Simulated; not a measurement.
# ReSbC: from a guess to a relaxed structure, part 2 of 3

Where does this trial cell of ReSbC go when cell and atoms are let free?

DFT PBE, scalar-relativistic, plane waves, PAW. The steps go on from the part before.

## Step 3: Relaxation on the finer mesh

Contents of input.yaml:

```yaml
crystal:
  lattice:
    - [3.74126355, 0.0, 0.0]
    - [-1.87063177, 3.24002928, 0.0]
    - [0.0, 0.0, 4.04056463]
  atoms:
    - { symbol: Re, position: [0.0, 0.0, 0.0] }
    - { symbol: Sb, position: [0.66666667, 0.33333333, 0.5] }
    - { symbol: C, position: [0.33333333, 0.66666667, 0.5] }
basis:
  ecutwfc: 420
kpoints:
  mp_grid: { grid: [15, 15, 12] }
hamiltonian:
  xc: pbe
scf:
  occupations: { method: gaussian, width: 0.1 }
output:
  forces: true
  stress: true
  eigenvalues: true
  write_density: true
  write_potential: true
  elf: true
  volumetric_format: npy
relax:
  adjacent_minimum: "off"
  f_tol: 0.01
  max_steps: 80
  cell: { stress_tol: 0.05 }
```

Command:

```bash
dft run input.yaml --threads 1 --pin off --max-ram 2048MiB --backend cpu --events-out ev --progress --plain --runs-dir out
```

What it wrote:

```text
Warning: RAYON_NUM_THREADS=1 ignored (pool sized by the plan → 1); use --threads N
Engine: dft, x86_64-unknown-linux-gnu
Pseudopotentials: kind: paw
Pseudopotential: Re, paw, valence charge 15, recommended cutoff 420 eV (normal), Re.paw
Pseudopotential: Sb, paw, valence charge 15, recommended cutoff 420 eV (normal), Sb.paw
Pseudopotential: C, paw, valence charge 4, recommended cutoff 420 eV (normal), C.paw
Functional definition: PBE
  parameter kappa = 0.804
  parameter beta = 0.06672455060314922
  exchange = pbe_x(kappa = kappa, mu = beta*pi^2/3)
  correlation = pbe_c(beta = beta)
Crystal: 3 atoms, lattice volume = 48.979 Å³
Basis set: ecut = 420 eV, 973 PW (Γ), exchange–correlation on 54×54×60 points (8 copies of the dense FFT grid, shifted against one another)
Bands: 21, of which v1, the nominal top of the filled ones, is band 17 counted from 1 (16 counted from 0)
Symmetry: 12 space group operations
Space group: P-6m2 (ITA 187), of the structure as read, at distance tolerance 3.7e-5 Å
k-points: 189 of 2700 (time reversal used)
Non-local potential: Re, projectors of the file, l = 0: 3, l = 1: 2, l = 2: 2, l = 3: 1
Non-local potential: Sb, projectors of the file, l = 0: 2, l = 1: 2, l = 2: 2, l = 3: 2
Non-local potential: C, projectors of the file, l = 0: 2, l = 1: 2, l = 2: 1
PAW form: soft (Blöchl's): semilocal exchange-correlation on the pseudo side does not see the compensation charge
PAW one-centre angular grid: Re, 590 points (default); XC on 64 Gauss nodes
PAW one-centre angular grid: Sb, 590 points (default); XC on 64 Gauss nodes
PAW one-centre angular grid: C, 110 points (default); XC on 64 Gauss nodes
Initial density: superposition of atomic densities (neutral atoms: chi_scale 0, normalization atom), corrected by the library's trained network
Initial wavefunctions: pseudopotential atomic-orbital guess
Functional: x = pbe(κ = 0.804, μ = 0.2195149727645171), c = pbe(β = 0.06672455060314922)
SCF iter   1: F=—  HF=-17595.501569 eV  |F-HF|=—  |Δ(HF+E_count)|=         —  Δρ=7.91e-3  dr2=1.13e-2  ethr=1.77e-3  ⟨swp⟩=5.7  Hψ=18192  notcnv=0
preconditioner: auto → Kerker (q_TF=auto, 2.567 Å⁻¹)  [metal: Δε(μ)=0.002 eV  Ē_g=6.461 eV  σ=0.100 eV  W_gap=0.01  n_scr=20 (ndim 8)  ℏωp=21.2 eV  f_vac=0.000  D(μ)=4.22/eV (n_scr^D=58)]
SCF iter   2: F=—  HF=-17595.501958 eV  |F-HF|=—  |Δ(HF+E_count)|=   3.89e-4  Δρ=4.45e-3  dr2=4.01e-3  ethr=3.31e-5  ⟨swp⟩=1.8  Hψ=5759  notcnv=0
SCF iter   3: F=—  HF=-17595.502467 eV  |F-HF|=—  |Δ(HF+E_count)|=   5.09e-4  Δρ=4.66e-4  dr2=9.89e-5  ethr=1.18e-5  ⟨swp⟩=1.8  Hψ=5099  notcnv=0
SCF iter   4: F=—  HF=-17595.502489 eV  |F-HF|=—  |Δ(HF+E_count)|=   2.22e-5  Δρ=1.37e-4  dr2=1.09e-5  ethr=2.91e-7  ⟨swp⟩=2.2  Hψ=5650  notcnv=0
SCF iter   5: F=—  HF=-17595.502489 eV  |F-HF|=—  |Δ(HF+E_count)|=   3.16e-7  Δρ=4.51e-5  dr2=1.14e-6  ethr=3.22e-8  ⟨swp⟩=1.2  Hψ=4134  notcnv=0
SCF iter   6: F=-17595.502490 eV  HF=-17595.502490 eV  |F-HF|=1.81e-8  |Δ(HF+E_count)|=   9.32e-8  Δρ=1.08e-5  dr2=4.54e-8  ethr=2.94e-10  ⟨swp⟩=6.9  Hψ=26149  notcnv=0
SCF 1 converged in 6 iterations: F = -17595.502490 eV  dr2 = 4.54e-8
relax step   1: F+E_penalty+E_count = -17595.50248951 eV  Δ(F+E_penalty+E_count) = +0.000e0 eV  max|allowed force component| = 2.467e-16 eV/Å  Δτ_max = 0.0000 Å  P = -2.017 GPa  Ω = 48.979 Å³  (6 SCF iters, dr2 threshold 1.00e-7 eV, accepted)
Crystal: 3 atoms, lattice volume = 46.486 Å³
Basis set: ecut = 420 eV, 901 PW (Γ), exchange–correlation on 54×54×60 points (8 copies of the dense FFT grid, shifted against one another)
Initial density: handed on by an earlier stage of this run
Initial wavefunctions: those handed on with the density
iter 1 solved again at ethr=4.85e-5 eV; its pass at ethr=3.10e-3 eV (dr2=1.65e-2 eV) is discarded
SCF iter   1: F=—  HF=-17595.533718 eV  |F-HF|=—  |Δ(HF+E_count)|=         —  Δρ=7.45e-3  dr2=1.52e-2  ethr=4.85e-5  ⟨swp⟩=2.0  Hψ=23066  notcnv=0
preconditioner: auto → Kerker (q_TF=auto, 2.590 Å⁻¹)  [metal: Δε(μ)=0.004 eV  Ē_g=6.723 eV  σ=0.100 eV  W_gap=0.02  n_scr=20 (ndim 8)  ℏωp=21.8 eV  f_vac=0.000  D(μ)=5.11/eV (n_scr^D=70)]
SCF iter   2: F=—  HF=-17595.530919 eV  |F-HF|=—  |Δ(HF+E_count)|=   2.80e-3  Δρ=2.73e-3  dr2=2.47e-3  ethr=4.47e-5  ⟨swp⟩=1.0  Hψ=3969  notcnv=0
SCF iter   3: F=—  HF=-17595.530692 eV  |F-HF|=—  |Δ(HF+E_count)|=   2.27e-4  Δρ=1.11e-3  dr2=5.66e-4  ethr=7.26e-6  ⟨swp⟩=1.0  Hψ=3973  notcnv=0
SCF iter   4: F=—  HF=-17595.530651 eV  |F-HF|=—  |Δ(HF+E_count)|=   4.03e-5  Δρ=1.95e-4  dr2=2.19e-5  ethr=1.66e-6  ⟨swp⟩=2.0  Hψ=4940  notcnv=0
SCF iter   5: F=—  HF=-17595.530653 eV  |F-HF|=—  |Δ(HF+E_count)|=   1.40e-6  Δρ=4.57e-5  dr2=1.28e-6  ethr=6.44e-8  ⟨swp⟩=2.1  Hψ=5457  notcnv=0
SCF iter   6: F=-17595.530653 eV  HF=-17595.530653 eV  |F-HF|=6.63e-8  |Δ(HF+E_count)|=   6.01e-8  Δρ=1.28e-5  dr2=1.14e-7  ethr=8.82e-10  ⟨swp⟩=9.6  Hψ=29161  notcnv=0
SCF 2 converged in 6 iterations: F = -17595.530653 eV  dr2 = 1.14e-7
relax step   2: F+E_penalty+E_count = -17595.53065260 eV  Δ(F+E_penalty+E_count) = -2.816e-2 eV  max|allowed force component| = 1.727e-16 eV/Å  Δτ_max = 0.0000 Å  P = +4.796 GPa  Ω = 46.486 Å³  energy of the carried Pulay correction = +2.618e-3 eV  (6 SCF iters, dr2 threshold 3.00e-7 eV, accepted)
Crystal: 3 atoms, lattice volume = 45.330 Å³
Basis set: ecut = 420 eV, 889 PW (Γ), exchange–correlation on 54×54×60 points (8 copies of the dense FFT grid, shifted against one another)
iter 1 solved again at ethr=1.43e-4 eV; its pass at ethr=3.10e-3 eV (dr2=4.85e-2 eV) is discarded
SCF iter   1: F=—  HF=-17595.619293 eV  |F-HF|=—  |Δ(HF+E_count)|=         —  Δρ=1.17e-2  dr2=4.70e-2  ethr=1.43e-4  ⟨swp⟩=1.0  Hψ=22441  notcnv=0
preconditioner: auto → Kerker (q_TF=auto, 2.601 Å⁻¹)  [metal: Δε(μ)=0.001 eV  Ē_g=6.858 eV  σ=0.100 eV  W_gap=0.01  n_scr=20 (ndim 8)  ℏωp=22.1 eV  f_vac=0.000  D(μ)=5.14/eV (n_scr^D=70)]
SCF iter   2: F=—  HF=-17595.610722 eV  |F-HF|=—  |Δ(HF+E_count)|=   8.57e-3  Δρ=4.18e-3  dr2=5.79e-3  ethr=1.38e-4  ⟨swp⟩=1.0  Hψ=3974  notcnv=0
SCF iter   3: F=—  HF=-17595.610246 eV  |F-HF|=—  |Δ(HF+E_count)|=   4.76e-4  Δρ=1.13e-3  dr2=2.79e-4  ethr=1.70e-5  ⟨swp⟩=1.6  Hψ=4138  notcnv=0
SCF iter   4: F=—  HF=-17595.610341 eV  |F-HF|=—  |Δ(HF+E_count)|=   9.53e-5  Δρ=1.24e-4  dr2=4.64e-6  ethr=8.21e-7  ⟨swp⟩=2.3  Hψ=5552  notcnv=0
SCF iter   5: F=—  HF=-17595.610343 eV  |F-HF|=—  |Δ(HF+E_count)|=   2.11e-6  Δρ=2.28e-5  dr2=3.30e-7  ethr=1.36e-8  ⟨swp⟩=2.2  Hψ=5853  notcnv=0
SCF iter   6: F=-17595.610343 eV  HF=-17595.610343 eV  |F-HF|=1.33e-8  |Δ(HF+E_count)|=   3.76e-9  Δρ=7.59e-6  dr2=3.86e-8  ethr=8.82e-10  ⟨swp⟩=9.2  Hψ=27295  notcnv=0
SCF 3 converged in 6 iterations: F = -17595.610343 eV  dr2 = 3.86e-8
relax step   3: F+E_penalty+E_count = -17595.61034333 eV  Δ(F+E_penalty+E_count) = -7.969e-2 eV  max|allowed force component| = 1.110e-16 eV/Å  Δτ_max = 0.0000 Å  P = +7.776 GPa  Ω = 45.330 Å³  energy of the carried Pulay correction = +3.837e-3 eV  (6 SCF iters, dr2 threshold 3.00e-7 eV, accepted)
[... from here on, the SCF cycles and remarks between the steps are left out ...]
relax step   4: F+E_penalty+E_count = -17595.93755542 eV  Δ(F+E_penalty+E_count) = -3.272e-1 eV  max|allowed force component| = 3.824e-16 eV/Å  Δτ_max = 0.0000 Å  P = +9.226 GPa  Ω = 44.277 Å³  energy of the carried Pulay correction = +4.928e-3 eV  (6 SCF iters, dr2 threshold 3.00e-7 eV, accepted)
relax step   5: F+E_penalty+E_count = -17596.35787322 eV  Δ(F+E_penalty+E_count) = -4.203e-1 eV  max|allowed force component| = 3.577e-16 eV/Å  Δτ_max = 0.0000 Å  P = +9.822 GPa  Ω = 43.394 Å³  energy of the carried Pulay correction = +5.840e-3 eV  (6 SCF iters, dr2 threshold 3.00e-7 eV, accepted)
relax step   6: F+E_penalty+E_count = -17596.75419423 eV  Δ(F+E_penalty+E_count) = -3.963e-1 eV  max|allowed force component| = 1.234e-16 eV/Å  Δτ_max = 0.0000 Å  P = +6.702 GPa  Ω = 43.355 Å³  energy of the carried Pulay correction = +5.727e-3 eV  (6 SCF iters, dr2 threshold 3.00e-7 eV, accepted)
relax step   7: F+E_penalty+E_count = -17596.83897219 eV  Δ(F+E_penalty+E_count) = -8.478e-2 eV  max|allowed force component| = 4.564e-16 eV/Å  Δτ_max = 0.0000 Å  P = -4.630 GPa  Ω = 45.873 Å³  energy of the carried Pulay correction = +2.654e-3 eV  (6 SCF iters, dr2 threshold 3.00e-7 eV, accepted)
relax step   8: F+E_penalty+E_count = -17596.85934864 eV  Δ(F+E_penalty+E_count) = -2.038e-2 eV  max|allowed force component| = 2.714e-16 eV/Å  Δτ_max = 0.0000 Å  P = +0.259 GPa  Ω = 44.570 Å³  energy of the carried Pulay correction = +4.173e-3 eV  (6 SCF iters, dr2 threshold 3.00e-7 eV, accepted)
relax step   9: F+E_penalty+E_count = -17596.85934652 eV  Δ(F+E_penalty+E_count) = +2.122e-6 eV  max|allowed force component| = 1.665e-16 eV/Å  Δτ_max = 0.0000 Å  P = +0.001 GPa  Ω = 44.637 Å³  energy of the carried Pulay correction = +4.097e-3 eV  (6 SCF iters, dr2 threshold 3.00e-7 eV, accepted)
relax step  10: F+E_penalty+E_count = -17596.87035436 eV  Δ(F+E_penalty+E_count) = -1.101e-2 eV  max|allowed force component| = 1.604e-16 eV/Å  Δτ_max = 0.0000 Å  P = +0.268 GPa  Ω = 44.637 Å³  stress off target by 4.61e-1 GPa  SCF on the basis re-selected at this cell (its energy is not comparable with the rows above)  (6 SCF iters)
relax step  11: F+E_penalty+E_count = -17596.87049766 eV  Δ(F+E_penalty+E_count) = -1.433e-4 eV  max|allowed force component| = 3.084e-16 eV/Å  Δτ_max = 0.0000 Å  P = +0.021 GPa  Ω = 44.695 Å³  energy of the carried Pulay correction = -5.577e-5 eV  (6 SCF iters, dr2 threshold 3.00e-7 eV, accepted)
iter 1 solved again at ethr=3.63e-8 eV; its pass at ethr=3.10e-3 eV (dr2=1.23e-5 eV) is discarded
SCF iter   1: F=—  HF=-17596.870556 eV  |F-HF|=—  |Δ(HF+E_count)|=         —  Δρ=8.91e-6  dr2=2.83e-9  ethr=3.63e-8  ⟨swp⟩=4.7  Hψ=29570  notcnv=0
preconditioner: auto → none  [metal: Δε(μ)=0.005 eV  Ē_g=6.832 eV  σ=0.100 eV  W_gap=0.03  n_scr=8 (ndim 8)  ℏωp=22.2 eV  f_vac=0.000  D(μ)=2.08/eV (n_scr^D=20)]
SCF iter   2: F=—  HF=-17596.870554 eV  |F-HF|=—  |Δ(HF+E_count)|=   1.53e-6  Δρ=4.36e-6  dr2=5.76e-10  ethr=8.33e-12  ⟨swp⟩=2.4  Hψ=7707  notcnv=0
iter 3 did not close the SCF: its close was put off for the readings that it lacked (scf_convergence_deferred on its scf_iter line)
SCF iter   3: F=-17596.870554 eV  HF=-17596.870554 eV  |F-HF|=9.82e-11  |Δ(HF+E_count)|=   1.44e-8  Δρ=4.29e-7  dr2=2.24e-11  ethr=1.69e-12  ⟨swp⟩=2.0  Hψ=5468  notcnv=0
iter 4 did not close the SCF: its close was put off for the readings that it lacked (scf_convergence_deferred on its scf_iter line)
SCF iter   4: F=-17596.870554 eV  HF=-17596.870554 eV  |F-HF|=0.00e0  |Δ(HF+E_count)|=  1.02e-10  Δρ=1.01e-7  dr2=1.15e-12  ethr=1.00e-12  ⟨swp⟩=1.0  Hψ=3969  notcnv=0
iter 5 did not close the SCF: its close was put off for the readings that it lacked (scf_convergence_deferred on its scf_iter line)
SCF iter   5: F=-17596.870554 eV  HF=-17596.870554 eV  |F-HF|=0.00e0  |Δ(HF+E_count)|=  3.64e-12  Δρ=1.77e-8  dr2=1.07e-13  ethr=1.00e-12  ⟨swp⟩=1.0  Hψ=3969  notcnv=0
iter 6 did not close the SCF: its close was put off for the readings that it lacked (scf_convergence_deferred on its scf_iter line)
SCF iter   6: F=-17596.870554 eV  HF=-17596.870554 eV  |F-HF|=3.64e-12  |Δ(HF+E_count)|=  3.64e-12  Δρ=4.01e-9  dr2=1.10e-14  ethr=1.00e-12  ⟨swp⟩=1.0  Hψ=3969  notcnv=0
SCF iter   7: F=-17596.870554 eV  HF=-17596.870554 eV  |F-HF|=7.28e-12  |Δ(HF+E_count)|=  7.28e-12  Δρ=1.18e-9  dr2=3.10e-16  ethr=1.00e-12  ⟨swp⟩=3.0  Hψ=11323  notcnv=0
SCF 12 converged in 7 iterations: F = -17596.870554 eV  dr2 = 3.10e-16
relax step  12: F+E_penalty+E_count = -17596.87055446 eV  Δ(F+E_penalty+E_count) = -5.680e-5 eV  max|allowed force component| = 3.824e-16 eV/Å  Δτ_max = 0.0000 Å  P = +0.022 GPa  Ω = 44.695 Å³  stress off target by 3.65e-2 GPa  SCF on the basis re-selected at this cell (its energy is not comparable with the rows above)  (7 SCF iters)
basis re-selected at this cell: Δ(F+E_penalty+E_count) = -5.680e-5 eV, ΔP = +0.001 GPa vs the last step (what re-selecting the basis moved, of the pressure what is left beyond the Pulay correction that the steps carried, after the strain that the cell walked since its last selection, with what the two solves' SCF thresholds leave and, on support functions, any second-order correction that the steps lacked; it is no measure of the basis error at this ecutwfc). This SCF's stress stands 3.65e-2 GPa from its target on what of the cell is left free (relax.cell.stress_tol is 5.00e-2 GPa) and its largest allowed force component is 3.82e-16 eV/Å (relax.f_tol is 1.00e-2 eV/Å): within both
SCF converged after 7 iterations
Free energy (F): -17596.870554 eV
Harris-Foulkes:  -17596.870554 eV  (|F-HF|=7.28e-12)
Internal energy: -17596.860160 eV  (E = F + TS)
E sigma→0 (E₀):  -17596.865357 eV
Entropy (-TS):   -0.010395 eV (-3.465 meV/atom)
Fermi energy:    17.032390 eV
--- Per-component energies (eV) ---
  E_band       = -207.771385
  E_kinetic    = 827.140912
  E_local      = -2307.007385  (includes V_loc(G=0)·N_el)
  E_nonlocal   = 447.153880
  E_hartree    = 964.810111
  E_xc         = -587.093440
  E_vxc        = -455.901304  (∫ρ·V_xc dr)
  E_paw        = -13336.414517  (= ΣΔE_a)
  E_vpaw       = -648.777631  (= ΣTr[D̂ρ^β])
  E_aug_tail   = -0.000078  (compensation charges beyond the density's cutoff)
  E_ewald      = -3605.449642
  E_smearing   = -0.010395  (= −TS)
  E_closure    = 0.000000  (closes the sum)
  Σ components = -17596.870554   (vs F -17596.870554, Δ=0.00e0)
--- Forces (eV/Å), atoms counted from 1 ---
  atom   1  Re     0.00000000     0.00000000     0.00000000
  atom   2  Sb     0.00000000    -0.00000000     0.00000000
  atom   3  C      0.00000000     0.00000000     0.00000000
  max |Σ_I F_I| component: 2.59e-16 eV/Å
--- Stress (GPa, compression-positive) ---
        0.036506      -0.000000       0.000000
       -0.000000       0.036506       0.000000
        0.000000       0.000000      -0.006569
  P = ⅓ Tr σ = 0.0221 GPa (0.221 kbar)
--- Band table (eV; the first three rows and the last of 189) ---
  k-point 0: bands = ["-62.9469", "-24.8471", "-24.8471", "-24.8086", "-12.7076", "-12.5552", "-12.5552", "-12.5293", "-12.5293", "2.1970", "10.7269", "11.3598", "11.3598", "13.2331", "16.5023", "16.5023", "16.9267", "17.0673", "17.0673", "19.6772", "19.6772"]
  k-point 1: bands = ["-62.9461", "-24.8452", "-24.8452", "-24.8275", "-12.6925", "-12.5554", "-12.5554", "-12.5340", "-12.5340", "2.3080", "10.7802", "11.4618", "11.4618", "13.3470", "15.8130", "15.8130", "16.4127", "17.6647", "17.6647", "19.6956", "19.6956"]
  k-point 2: bands = ["-62.9439", "-24.8789", "-24.8400", "-24.8400", "-12.6511", "-12.5565", "-12.5565", "-12.5463", "-12.5463", "2.6337", "10.9005", "11.7635", "11.7635", "13.4046", "14.9678", "14.9678", "15.7236", "17.9668", "17.9668", "20.0386", "20.0386"]
  k-point 188: bands = ["-62.9347", "-25.0833", "-24.8259", "-24.8240", "-12.6079", "-12.5974", "-12.5502", "-12.5401", "-12.4738", "6.3288", "7.0882", "11.1225", "11.6450", "12.8957", "14.9650", "15.7517", "17.0436", "17.2722", "17.9479", "18.9096", "20.7476"]
--- Relaxed structure (10 steps of the walk, 10 accepted, 2 SCFs on fresh bases) ---
  F+E_penalty+E_count = -17596.87055446 eV   max|allowed force component| = 3.824e-16 eV/Å   (the final SCF, on the basis selected at the relaxed cell)
  cell:  # Å, volume = 44.6955 Å³
    - [4.1442910487892, -3.1977266521206637e-9, 0.0]
    - [-2.0721455216252878, 3.5890613305267656, 0.0]
    - [0.0, 0.0, 3.004915800153216]
  atoms:
    - { symbol: Re, position: [6.082529034573567e-34, -1.849298734722274e-33, 0.0] }
    - { symbol: Sb, position: [0.6666666666666666, 0.33333333333333326, 0.49999999999999994] }
    - { symbol: C, position: [0.3333333333333333, 0.6666666666666666, 0.49999999999999994] }
```

Run time: 6.6 min. Hardware: 1 thread of Intel Xeon Platinum 8488C (Sapphire Rapids), shared host; peak memory 0.57 GiB.

Relaxation path:

| step | E - E(step 1) (eV/cell) | largest force component (eV/Å) | pressure (GPa) | volume (Å³) |
| --- | --- | --- | --- | --- |
| 1 | 0.0000 | 0.0000 | -2.02 | 48.98 |
| 2 | -0.0282 | 0.0000 | 4.80 | 46.49 |
| 3 | -0.1079 | 0.0000 | 7.78 | 45.33 |
| 4 | -0.4351 | 0.0000 | 9.23 | 44.28 |
| 5 | -0.8554 | 0.0000 | 9.82 | 43.39 |
| 6 | -1.2517 | 0.0000 | 6.70 | 43.35 |
| 7 | -1.3365 | 0.0000 | -4.63 | 45.87 |
| 8 | -1.3569 | 0.0000 | 0.26 | 44.57 |
| 9 | -1.3569 | 0.0000 | 0.00 | 44.64 |
| 10 | -1.3679 | 0.0000 | 0.27 | 44.64 |
| 11 | -1.3680 | 0.0000 | 0.02 | 44.70 |
| 12 | -1.3681 | 0.0000 | 0.02 | 44.70 |

Step 1 is the start. Steps 10, 12 each repeat the geometry before them on a plane-wave basis chosen anew, so the energy can jump there without any move.

|  | before | after | change |
| --- | --- | --- | --- |
| a (Å) | 3.741 | 4.144 | +10.8 % |
| b (Å) | 3.741 | 4.144 | +10.8 % |
| c (Å) | 4.041 | 3.005 | -25.6 % |
| volume (Å³/atom) | 16.33 | 14.90 | -8.7 % |
| shortest distance (Å) | 2.160 | 2.393 | +10.8 % |
| space group (0.01 Å) | P-6m2 | P-6m2 | same |

The run keeps the 12 symmetry operations of the start, so it could not have lowered the symmetry.

Density in a lattice plane of the grid's cell (edges 4.14 and 4.14 Å, at 0.500 of the third edge), which holds Sb and C.

Ten even steps from '0' (0.20 e/Å³) to '9' (21.57 e/Å³):
```
000000000000000000000000
000000000000000000000000
000000000000000000000000
000000000000000000000000
000000000000000000000000
000000000000000000000000
000000000000000000000000
000000000000000000000000
000000000000000000000000
000000000000000001110000
000000000000000123321000
000000000000002467531000
000000000000024798521000
000000000000135896310000
000000000000134653100000
000000000000112221000000
000000000000001000000000
000000000000000000000000
000000000000000000000000
000000000000000000000000
```
Columns run along the first of these edges and rows up along the second, over one cell in 24 and 20 even steps from the bottom left corner. Atoms in the plane (fractional): Sb at (0.67, 0.33), C at (0.33, 0.67).

ELF in the same plane.

Ten even steps from ' ' (0.00) to '@' (0.78):
```
++====----------====++++++++====----------==++++
====--::::--==++**##%%%%%%##**==--::::----====++
==--::::--==**%%@@@@@@@@@@@@##++--::::----======
--------++##@@@@@@@@@@@@@@@@%%++--------========
------++##@@@@%%**++**%%@@@@##++------====++====
----++##@@@@%%==::::++%%@@@@**==--====++++++++==
--==**%%@@%%**::..--##@@@@##++==--======++======
--==##@@@@%%**====##@@@@%%++==----============--
--++##@@@@@@%%##%%@@@@##++==--------------------
--++##@@@@@@@@@@@@%%##++==------::....::::------
--==**%%@@@@@@%%##**==------::..        ..------
--==++****##****++==------::..          ..------
----==============------::..            ::------
----------------====----::            ..----====
----::::::----========--..          ..--========
------------==++++====--::..    ..::--====++++==
==------====++++++====----::::::----====++++====
============++++++==--------------====++++======
++++++==============--------------============++
++++====----------------------------------==++++
```
Columns run along the first of these edges and rows up along the second, over one cell in 24 and 20 even steps from the bottom left corner. Atoms in the plane (fractional): Sb at (0.67, 0.33), C at (0.33, 0.67).

Both are smooth fields of the valence electrons: close to the nuclei they are not physical.

Outside the cores ELF peaks at 0.83 in the shell around C, 0.7 Å from C; 0.50 on the Sb–Re line, 1.4 Å from Sb.

(Part 2 of 3 ends here.)
